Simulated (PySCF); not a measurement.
# C2H5GeSi (SMILES [SiH2]C#[C][GeH3]) at UPBE/cc-pVDZ

What is the vertical ionisation energy of C2H5GeSi at UPBE/cc-pVDZ? Input form: a Python script.

The results are computed with PySCF 2.14.0.

1 further run of the same task is left out (set aside as unsound or not needed).

## (1) Starting point

C2H5GeSi: 9 atoms, total charge 0, spin state doublet. SMILES: `[SiH2]C#[C][GeH3]`. Geometry: relaxed at PBE0-D4/def2-TZVP.

Bond lengths: Si1–C2 1.801 Å, C2–C3 1.218 Å, C3–Ge4 1.901 Å, Si1–H5 1.484 Å, Si1–H6 1.484 Å, Ge4–H7 1.533 Å, Ge4–H8 1.533 Å, Ge4–H9 1.533 Å. Some angles: Si1–C2–C3 174.7°, C2–C3–Ge4 179.2°, C2–Si1–H5 111.7°, C2–Si1–H6 111.7°, C3–Ge4–H7 108.6°, C3–Ge4–H8 108.5°, C3–Ge4–H9 108.5°, H5–Si1–H6 112.4°, H7–Ge4–H8 110.3°, H7–Ge4–H9 110.3°.

## (2) The energy at UPBE/cc-pVDZ

Input file job.py:

```python
from pyscf import gto, dft

system = gto.M(
    atom=[
    ('Si', (0.082100, 2.336500, -1.455900)),
    ('C', (0.032400, 0.807000, -0.505500)),
    ('C', (0.108500, -0.236500, 0.118500)),
    ('Ge', (0.202100, -1.863500, 1.097100)),
    ('H', (-0.734500, 2.241800, -2.691100)),
    ('H', (-0.281900, 3.510600, -0.624700)),
    ('H', (1.629300, -2.414600, 0.994600)),
    ('H', (-0.796600, -2.855500, 0.490500)),
    ('H', (-0.152800, -1.572100, 2.559500)),
],
    basis='cc-pvdz',
    verbose=3,
    spin=1,
    max_memory=1860,
    charge=0,
)

myscf = dft.UKS(system)
myscf.xc = 'pbe'
myscf.grids.level = 5
myscf.conv_tol = 1e-10
myscf.kernel()
if not myscf.converged:
    myscf = myscf.newton().run(myscf.mo_coeff, myscf.mo_occ)

e_tot = myscf.e_tot
print('E(%s) = %.9f' % ('PBE', e_tot))
```

Run with:

```
$ OMP_NUM_THREADS=1 python job.py
```

What it wrote:

```text
converged SCF energy = -2444.98669969335  <S^2> = 0.75425677  2S+1 = 2.0042522
E(PBE) = -2444.986699693
```

Run time: 37 s. Hardware: 1 thread of Intel Xeon 6975P-C (Granite Rapids), shared host; peak memory 0.53 GiB.

## (3) The singlet cation, same level

Input file geometry.xyz:

```xyz
9
C2H5GeSi
Si     0.082100     2.336500    -1.455900
C      0.032400     0.807000    -0.505500
C      0.108500    -0.236500     0.118500
Ge     0.202100    -1.863500     1.097100
H     -0.734500     2.241800    -2.691100
H     -0.281900     3.510600    -0.624700
H      1.629300    -2.414600     0.994600
H     -0.796600    -2.855500     0.490500
H     -0.152800    -1.572100     2.559500
```

Input file calc.py:

```python
from pyscf import gto, dft

molecule = gto.M(
    atom='geometry.xyz',
    charge=1,
    max_memory=1860,
    spin=0,
    verbose=3,
    basis='cc-pvdz',
)

ks = dft.RKS(molecule, xc='pbe')
ks.grids.level = 5
ks.conv_tol = 1e-10
ks.kernel()
if not ks.converged:
    ks = ks.newton().run(ks.mo_coeff, ks.mo_occ)

e_tot = ks.e_tot
print('E(%s) = %.9f' % ('PBE', e_tot))
```

Run with:

```
$ OMP_NUM_THREADS=1 python calc.py
```

What it wrote:

```text
converged SCF energy = -2444.69798136281
E(PBE) = -2444.697981363
```

Run time: 28 s. Hardware: 1 thread of Intel Xeon 6975P-C (Granite Rapids), shared host; peak memory 0.51 GiB.

## (4) Results

Level: UPBE/cc-pVDZ.

| quantity | value |
| --- | --- |
| doublet C2H5GeSi: total energy | -2444.98670 Eh |
| doublet C2H5GeSi: dipole moment | 0.64 D |
| doublet C2H5GeSi: HOMO energy (highest over α and β) | -4.99 eV |
| doublet C2H5GeSi: LUMO energy (lowest over α and β) | -3.52 eV |
| doublet C2H5GeSi: ⟨S²⟩ | 0.754 |
| singlet cation: total energy | -2444.69798 Eh |
| singlet cation: HOMO energy | -12.02 eV |
| singlet cation: LUMO energy | -10.53 eV |
| singlet cation: HOMO–LUMO gap | 1.50 eV |
| vertical ionisation energy (to the singlet cation) | 7.856 eV |

**Reading.** The vertical ionisation energy comes to 7.86 eV (181 kcal/mol). Only the singlet of the ionised species was computed; a triplet could lie lower. Mulliken charges (doublet C2H5GeSi) run from -0.07 on C3 to +0.15 on Ge4; they depend strongly on the basis. Mulliken charges (singlet cation) run from -0.05 on C2 to +0.49 on Si1.
